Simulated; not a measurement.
# YAu (110): surface energy and levels, part 2 of 3

Aim: for YAu, relax the bulk, then compute energy, relaxation and work function or band edges of the (110) face.

DFT PBEsol, scalar-relativistic, plane waves, PAW.

### Step 7. The slab as cut, atoms at the bulk's places

A dipole layer in the vacuum cancels the field that periodic copies would set up if the slab's two faces differ.

input.yaml

```yaml
crystal:
  lattice:
    - [3.5496977691, 0.0, 0.0]
    - [0.0, 5.0200307274, 0.0]
    - [0.0, 0.0, 22.5300460911]
  atoms:
    - { symbol: "Y", position: [0.0, 0.5, 0.3328887997] }
    - { symbol: Au, position: [0.5, 0.0, 0.3328887997] }
    - { symbol: "Y", position: [0.0, 0.0, 0.4442962666] }
    - { symbol: Au, position: [0.5, 0.5, 0.4442962666] }
    - { symbol: "Y", position: [0.0, 0.5, 0.5557037334] }
    - { symbol: Au, position: [0.5, 0.0, 0.5557037334] }
    - { symbol: "Y", position: [0.0, 0.0, 0.6671112003] }
    - { symbol: Au, position: [0.5, 0.5, 0.6671112003] }
basis:
  ecutwfc: 420
kpoints:
  mp_grid: { grid: [10, 7, 1] }
hamiltonian:
  xc: pbesol
scf:
  occupations: { method: gaussian, width: 0.1 }
output:
  forces: true
  eigenvalues: true
  write_density: true
  write_potential: true
  elf: true
  volumetric_format: npy
efield:
  axis: 3
  dipole_correction: true
  ramp_width: 0.04
```

Launch:

```bash
dft run input.yaml --threads 2 --pin off --max-ram 5632MiB --backend cpu --events-out ev --progress --plain --runs-dir out
```

Output:

```text
Warning: RAYON_NUM_THREADS=2 ignored (pool sized by the plan → 2); use --threads N
Engine: dft, aarch64-unknown-linux-gnu
Pseudopotentials: kind: paw
Pseudopotential: Y, paw, valence charge 11, recommended cutoff 420 eV (normal), Y.paw
Pseudopotential: Au, paw, valence charge 19, recommended cutoff 420 eV (normal), Au.paw
Functional definition: PBEsol
  exchange = pbesol_x
  correlation = pbesol_c
Crystal: 8 atoms, lattice volume = 401.476 Å³
Basis set: ecut = 420 eV, 7873 PW (Γ), exchange–correlation on 48×72×320 points (8 copies of the dense FFT grid, shifted against one another)
Bands: 72, of which v1, the nominal top of the filled ones, is band 60 counted from 1 (59 counted from 0)
Symmetry: 4 space group operations
k-points: 24 of 70
Non-local potential: Y, projectors of the file, l = 0: 3, l = 1: 2, l = 2: 2, l = 3: 1
Non-local potential: Au, projectors of the file, l = 0: 3, l = 1: 2, l = 2: 2, l = 3: 1
PAW form: soft (Blöchl's): semilocal exchange-correlation on the pseudo side does not see the compensation charge
PAW frozen core: Y, regenerated for the run's functional, and the local potential with it (the file was generated under x = pbe(κ = 0.804, μ = 0.2195149727645171), c = pbe(β = 0.06672455060314922))
PAW frozen core: Au, regenerated for the run's functional, and the local potential with it (the file was generated under x = pbe(κ = 0.804, μ = 0.2195149727645171), c = pbe(β = 0.06672455060314922))
PAW one-centre angular grid: Y, 590 points (default); XC on 64 Gauss nodes
PAW one-centre angular grid: Au, 590 points (default); XC on 64 Gauss nodes
Initial density: superposition of atomic densities (neutral atoms: chi_scale 0, normalization atom), corrected by the library's trained network
Initial wavefunctions: pseudopotential atomic-orbital guess
Functional: x = pbesol(κ = 0.804, μ = 0.12345679012345678), c = pbesol(β = 0.046)
SCF iter   1: F=—  HF=-67213.031734 eV  |F-HF|=—  |Δ(HF+E_count)|=         —  Δρ=2.79e-3  dr2=3.17e-2  ethr=1.77e-3  p=0.000 e·Å  D=1.24e-14 V/Å  ΔV_dip=-0.00 eV  dr2_dipole=2.94e-6  V_vac-E_F(+/−)=3.66/3.66 eV  ⟨swp⟩=7.4  Hψ=6636  notcnv=0
efield: sawtooth ramp at fractional position 0.9800 (placed from the atoms, in the widest stretch of the axis that holds none; the zero of the levels goes with the place), width 0.0400; the density the first Hamiltonian is built on has a dipole p = 0.000 e·Å; the dipole correction subtracts the counter field D = 1.24e-14 V/Å, which shifts the + side's vacuum level by -0.00 eV against the − side's; the planar-averaged density in the ramp window peaks in size at 1.9e-5 e/Å³
preconditioner: auto → LDOS  [metal: Δε(μ)=0.076 eV  Ē_g=5.476 eV  σ=0.100 eV  W_gap=0.36  n_scr=70 (ndim 8)  ℏωp=13.9 eV  f_vac=0.494  D(μ)=5.41/eV (n_scr^D=24)  β→1.0]
SCF iter   2: F=—  HF=-67213.039900 eV  |F-HF|=—  |Δ(HF+E_count)|=   8.17e-3  Δρ=2.45e-3  dr2=3.11e-2  ethr=2.64e-5  p=-0.000 e·Å  D=-6.25e-6 V/Å  ΔV_dip=0.00 eV  dr2_dipole=4.09e-6  V_vac-E_F(+/−)=3.66/3.66 eV  ⟨swp⟩=2.3  Hψ=3684  notcnv=0  defer=12
SCF iter   3: F=—  HF=-67213.034814 eV  |F-HF|=—  |Δ(HF+E_count)|=   5.09e-3  Δρ=1.05e-3  dr2=6.09e-3  ethr=2.59e-5  p=-0.000 e·Å  D=-1.91e-7 V/Å  ΔV_dip=0.00 eV  dr2_dipole=4.01e-7  V_vac-E_F(+/−)=3.64/3.64 eV  ⟨swp⟩=2.0  Hψ=2839  notcnv=0  defer=12
SCF iter   4: F=—  HF=-67213.033700 eV  |F-HF|=—  |Δ(HF+E_count)|=   1.11e-3  Δρ=2.11e-4  dr2=3.38e-4  ethr=5.07e-6  p=0.000 e·Å  D=3.24e-6 V/Å  ΔV_dip=-0.00 eV  dr2_dipole=3.67e-9  V_vac-E_F(+/−)=3.63/3.63 eV  ⟨swp⟩=2.0  Hψ=2239  notcnv=0  defer=12
SCF iter   5: F=—  HF=-67213.033652 eV  |F-HF|=—  |Δ(HF+E_count)|=   4.82e-5  Δρ=1.07e-4  dr2=6.22e-5  ethr=2.82e-7  p=0.000 e·Å  D=2.56e-6 V/Å  ΔV_dip=-0.00 eV  dr2_dipole=5.38e-9  V_vac-E_F(+/−)=3.62/3.62 eV  ⟨swp⟩=2.3  Hψ=2997  notcnv=0  defer=12
SCF iter   6: F=—  HF=-67213.033727 eV  |F-HF|=—  |Δ(HF+E_count)|=   7.50e-5  Δρ=1.87e-5  dr2=4.89e-6  ethr=5.18e-8  p=0.000 e·Å  D=1.46e-6 V/Å  ΔV_dip=-0.00 eV  dr2_dipole=7.67e-10  V_vac-E_F(+/−)=3.62/3.62 eV  ⟨swp⟩=2.0  Hψ=2309  notcnv=0  defer=12
SCF iter   7: F=—  HF=-67213.033727 eV  |F-HF|=—  |Δ(HF+E_count)|=   4.72e-7  Δρ=1.16e-5  dr2=1.23e-6  ethr=4.07e-9  p=0.000 e·Å  D=3.79e-7 V/Å  ΔV_dip=-0.00 eV  dr2_dipole=7.04e-11  V_vac-E_F(+/−)=3.62/3.62 eV  ⟨swp⟩=2.0  Hψ=2480  notcnv=0  defer=12
SCF iter   8: F=—  HF=-67213.033728 eV  |F-HF|=—  |Δ(HF+E_count)|=   1.86e-8  Δρ=3.88e-6  dr2=1.17e-7  ethr=1.03e-9  p=0.000 e·Å  D=8.93e-8 V/Å  ΔV_dip=-0.00 eV  dr2_dipole=7.51e-12  V_vac-E_F(+/−)=3.62/3.62 eV  ⟨swp⟩=2.0  Hψ=2469  notcnv=0  defer=12
SCF iter   9: F=-67213.033728 eV  HF=-67213.033728 eV  |F-HF|=2.63e-9  |Δ(HF+E_count)|=   1.15e-9  Δρ=1.03e-6  dr2=7.36e-9  ethr=8.33e-11  p=-0.000 e·Å  D=-4.52e-8 V/Å  ΔV_dip=0.00 eV  dr2_dipole=6.09e-12  V_vac-E_F(+/−)=3.62/3.62 eV  ⟨swp⟩=17.1  Hψ=12868  notcnv=0
SCF 1 converged in 9 iterations: F = -67213.033728 eV  dr2 = 7.36e-9
WARN: The output density's exchange-correlation potential varies sharply where the density is thin. Do not read a vacuum level from v_tot or v_xc, or from such a field of the output density. On a cell that repeats whose density bears no net charge and no dipole along the vacuum's axis use v_es (v_loc + v_h of the components); under efield.dipole_correction with no amplitude use v_es + v_field, which holds any external_charges[].barrier, or the levels of the report's work_function block, which leave it out; under a non-zero efield.amplitude the vacuum is tilted and has no level; on a cell that repeats and bears such a dipole with no correction it is tilted too, and efield.dipole_correction with no amplitude gives each side of its ramp a level where efield: is served; in a cell that repeats whose density bears a net charge (total_charge, or a fill off its count) it is curved and has none; of a slab under crystal.periodic whose density bears no net charge use v_es, which has a level on each side, short of where the two are joined; of another it falls or rises all the way out and has none; of a slab beside external_charges read slab_vacuum_level instead, which it has where they leave it neutral. The grid or the basis barely resolves most such structure, and the values can differ between equally converged runs; as a rule a tighter scf.convergence.dr2_threshold does not remove it. Where the density itself ripples (under the LDA too) a higher basis.ecutwfc lessens it. The files hold the spikes' plane waves up to the density's cutoff. Files: v_tot_of_output_density and the like, and their columns of v_z.tsv (output.write_potential); v_xc_of_output_density and the like, and their columns of v_comp_z.tsv (output.write_potential_components). Measured: with its Gaussian average of σ = 0.25 Å subtracted twice, the exchange-correlation potential is over 0.1 eV at 1528 of the grid points where the equally averaged density (valence and model cores) is under 1e-3 e/Å³, and 0.615 eV at the most among them, at an averaged density of 1.3e-7 e/Å³. The input density's (outcome.potential() and, of a run that writes arrays, v_tot and v_xc) is over 0.1 eV, so measured, at 2 points of its own thin density, 0.118 eV at the most. See output.write_potential in the manual, Limitations
SCF converged after 9 iterations
Free energy (F): -67213.033728 eV
Harris-Foulkes:  -67213.033728 eV  (|F-HF|=2.63e-9)
Internal energy: -67213.005931 eV  (E = F + TS)
E sigma→0 (E₀):  -67213.019829 eV
Entropy (-TS):   -0.027796 eV (-3.475 meV/atom)
Fermi energy:    4.835738 eV
Dipole field:    D = 0.000002 V/Å  (p = 0.000005 e·Å, saw-weighted, corrected)
Work function:   Φ+ = 3.6164 eV   Φ− = 3.6164 eV
Levels:          The Fermi level and band energies are counted from a zero that moves with the ramp; work functions are not
--- Per-component energies (eV) ---
  E_band       = -2773.669089
  E_kinetic    = 3635.709220
  E_local      = -98536.489176  (includes V_loc(G=0)·N_el)
  E_nonlocal   = 503.385004
  E_hartree    = 47593.263426
  E_xc         = -1595.575081
  E_vxc        = -1894.048619  (∫ρ·V_xc dr)
  E_paw        = -49351.581106  (= ΣΔE_a)
  E_vpaw       = -1668.743674  (= ΣTr[D̂ρ^β])
  E_aug_tail   = 0.005432  (compensation charges beyond the density's cutoff)
  E_efield     = 0.000000  (sawtooth field / dipole correction)
  E_vefield    = 0.000000  (∫n·V_field dr)
  E_ewald      = 30536.443342
  E_core_change = 1.833007  (= ΣΔE_core)
  E_smearing   = -0.027796  (= −TS)
  E_closure    = -0.000000  (closes the sum)
  Σ components = -67213.033728   (vs F -67213.033728, Δ=0.00e0)
--- Forces (eV/Å), atoms counted from 1 ---
  atom   1  Y     -0.00000000     0.00000000    -0.05965158
  atom   2  Au     0.00000000     0.00000000     0.62665466
  atom   3  Y      0.00000000    -0.00000000    -0.34541849
  atom   4  Au    -0.00000000    -0.00000000    -0.17933968
  atom   5  Y     -0.00000000    -0.00000000     0.34541794
  atom   6  Au    -0.00000000     0.00000000     0.17933906
  atom   7  Y     -0.00000000     0.00000000     0.05965033
  atom   8  Au    -0.00000000    -0.00000000    -0.62665166
  max |Σ_I F_I| component: 5.91e-7 eV/Å
--- Band table (eV; the first three rows and the last of 24) ---
  k-point 0: bands = ["-101.3389", "-101.3388", "-101.1093", "-101.1092", "-52.7065", "-52.7028", "-52.6938", "-52.6901", "-52.6868", "-52.6863", "-52.5202", "-52.5202", "-52.4659", "-52.4659", "-52.4192", "-52.4192", "-38.4508", "-38.4507", "-38.0756", "-38.0498", "-18.5617", "-18.5615", "-18.4570", "-18.4502", "-18.2402", "-18.2401", "-18.2026", "-18.1676", "-18.0499", "-18.0212", "-17.9455", "-17.9139", "-2.4188", "-1.5101", "-0.9452", "-0.8873", "-0.7059", "-0.6870", "-0.6617", "-0.3606", "-0.3036", "-0.1135", "-0.0786", "0.0379", "0.1276", "0.3423", "0.3819", "0.4182", "0.4261", "0.5129", "0.5557", "0.7084", "0.7736", "0.9850", "1.0070", "1.8112", "4.6408", "4.6636", "5.0500", "5.2417", "5.3599", "5.5338", "5.6164", "5.6848", "6.0054", "6.1413", "6.3443", "6.9678", "6.9683", "7.4899", "7.5283", "7.9223"]
  k-point 1: bands = ["-101.3389", "-101.3388", "-101.1093", "-101.1092", "-52.7064", "-52.7031", "-52.6935", "-52.6902", "-52.6868", "-52.6863", "-52.5202", "-52.5202", "-52.4659", "-52.4659", "-52.4192", "-52.4192", "-38.4505", "-38.4505", "-38.0742", "-38.0510", "-18.5656", "-18.5613", "-18.4618", "-18.4600", "-18.2408", "-18.2406", "-18.1992", "-18.1798", "-18.0398", "-18.0227", "-17.9449", "-17.9163", "-2.2526", "-1.3624", "-0.8745", "-0.7876", "-0.6430", "-0.6319", "-0.5989", "-0.3116", "-0.2504", "-0.1024", "-0.0149", "0.0522", "0.1879", "0.3357", "0.4194", "0.4304", "0.4338", "0.4496", "0.6045", "0.7032", "0.7729", "0.8050", "1.1797", "1.7890", "4.0455", "4.0467", "5.0137", "5.0574", "5.4469", "5.4983", "5.5802", "5.5863", "5.9810", "6.0014", "6.3485", "6.7971", "7.0226", "7.3046", "7.3171", "7.8442"]
  k-point 2: bands = ["-101.3389", "-101.3389", "-101.1093", "-101.1092", "-52.7061", "-52.7039", "-52.6928", "-52.6906", "-52.6867", "-52.6864", "-52.5202", "-52.5202", "-52.4659", "-52.4659", "-52.4192", "-52.4192", "-38.4499", "-38.4499", "-38.0703", "-38.0543", "-18.5728", "-18.5629", "-18.4827", "-18.4704", "-18.2420", "-18.2419", "-18.1980", "-18.1974", "-18.0245", "-18.0230", "-17.9425", "-17.9227", "-1.7928", "-1.0005", "-0.7559", "-0.5955", "-0.4879", "-0.4540", "-0.4147", "-0.1642", "-0.1226", "-0.0260", "0.1026", "0.1410", "0.3172", "0.3212", "0.3701", "0.3850", "0.5175", "0.5305", "0.5984", "0.6070", "0.7012", "0.7707", "1.4367", "1.5581", "2.9530", "3.3868", "4.1527", "4.9054", "5.1861", "5.2713", "5.3079", "5.4888", "5.9798", "6.0549", "6.4184", "6.4669", "6.7497", "6.8643", "6.8696", "7.1605"]
  k-point 23: bands = ["-101.3388", "-101.3388", "-101.1091", "-101.1091", "-52.7048", "-52.7040", "-52.6945", "-52.6944", "-52.6913", "-52.6906", "-52.5196", "-52.5196", "-52.4737", "-52.4737", "-52.4186", "-52.4186", "-38.4257", "-38.4257", "-38.0403", "-38.0349", "-18.5681", "-18.5679", "-18.5316", "-18.5281", "-18.4356", "-18.4293", "-18.2790", "-18.2679", "-18.1552", "-18.1535", "-17.9805", "-17.9793", "-0.8175", "-0.8168", "-0.6980", "-0.6958", "-0.3762", "-0.3609", "-0.2605", "-0.2298", "-0.0853", "-0.0647", "-0.0603", "-0.0529", "0.1770", "0.1927", "0.2056", "0.2676", "0.7133", "0.8252", "1.0773", "1.1362", "1.8895", "1.9768", "2.1532", "2.2340", "3.6340", "3.9634", "4.7610", "4.7864", "5.0056", "5.1262", "5.7030", "5.7675", "6.3047", "6.3660", "6.3844", "6.5363", "6.7371", "7.0335", "7.8658", "7.9731"]
```

Wall time 51 s (2 threads of Arm Neoverse V1, shared host); peak memory 0.9 GiB.

Read from this run: work function 3.62 eV.

Plane-averaged electrostatic potential energy of an electron across the slab, counted from the Fermi level:

z (Å), V (eV) and a bar:
```
     1.69       3.62 ##############################
     1.97       3.62 ##############################
     2.53       3.62 ##############################
     2.82       3.62 ##############################
     3.38       3.61 ##############################
     3.66       3.61 ##############################
     3.94       3.60 ##############################
     4.51       3.56 ##############################
     4.79       3.51 ##############################
     5.07       3.43 ##############################
     5.63       2.96 #############################
     5.91       2.39 ############################
     6.48      -0.76 #######################
     6.76      -5.46 ################
     7.04     -11.42 ######
     7.60     -15.48 
     7.89     -12.61 #####
     8.45      -1.93 #####################
     8.73      -0.33 ########################
     9.01      -1.42 ######################
     9.58     -11.80 ######
     9.86     -15.21 
    10.42     -12.22 #####
    10.70      -6.51 ##############
    10.98      -1.65 ######################
    11.55      -1.65 ######################
    11.83      -6.51 ##############
    12.11     -12.22 #####
    12.67     -15.21 
    12.95     -11.80 ######
    13.52      -1.42 ######################
    13.80      -0.33 ########################
    14.08      -1.93 #####################
    14.64     -12.61 #####
    14.93     -15.48 
    15.49     -11.42 ######
    15.77      -5.46 ################
    16.05      -0.76 #######################
    16.62       2.39 ############################
    16.90       2.95 #############################
    17.46       3.43 ##############################
    17.74       3.51 ##############################
    18.02       3.56 ##############################
    18.59       3.60 ##############################
    18.87       3.61 ##############################
    19.15       3.61 ##############################
    19.71       3.62 ##############################
    20.00       3.62 ##############################
    20.56       3.62 ##############################
    20.84       3.62 ##############################
```

Density in a lattice plane of the grid's cell (edges 3.55 and 22.53 Å, at 0.000 of the third edge), which holds Au and Y.

Ten even steps from ' ' (0.00 e/Å³) to '@' (14.10 e/Å³):
```
            
            
            
            
            
..          
::..      ..
            
    --@@--  
            
::..      ..
            
    ::**::  
      ::    
            
            
            
            
            
            
```
Columns run along the first of these edges and rows up along the second, over one cell in 6 and 20 even steps from the bottom left corner. Atoms in the plane (fractional): Au at (0.50, 0.33), Y at (0.00, 0.44), Au at (0.50, 0.56), Y at (0.00, 0.67).

ELF in the same plane.

Values, 12 rows by 6 columns:
```
0.00 0.00 0.00 0.00 0.00 0.00
0.00 0.00 0.01 0.01 0.01 0.00
0.01 0.04 0.20 0.34 0.20 0.04
0.39 0.84 0.13 0.14 0.13 0.84
0.30 0.33 0.42 0.54 0.42 0.33
0.14 0.16 0.34 0.35 0.34 0.16
0.85 0.75 0.09 0.22 0.09 0.75
0.23 0.30 0.55 0.79 0.55 0.30
0.10 0.15 0.21 0.23 0.21 0.15
0.00 0.00 0.01 0.01 0.01 0.00
0.00 0.00 0.00 0.00 0.00 0.00
0.00 0.00 0.00 0.00 0.00 0.00
```
Columns run along the first of these edges and rows up along the second, over one cell in 6 and 12 even steps from the bottom left corner. Atoms in the plane (fractional): Au at (0.50, 0.33), Y at (0.00, 0.44), Au at (0.50, 0.56), Y at (0.00, 0.67).

Both are smooth fields of the valence electrons: close to the nuclei they are not physical.

Outside the cores ELF peaks at 0.49 between the atoms, 1.8 Å from Au.

(Continued in part 3 of 3.)
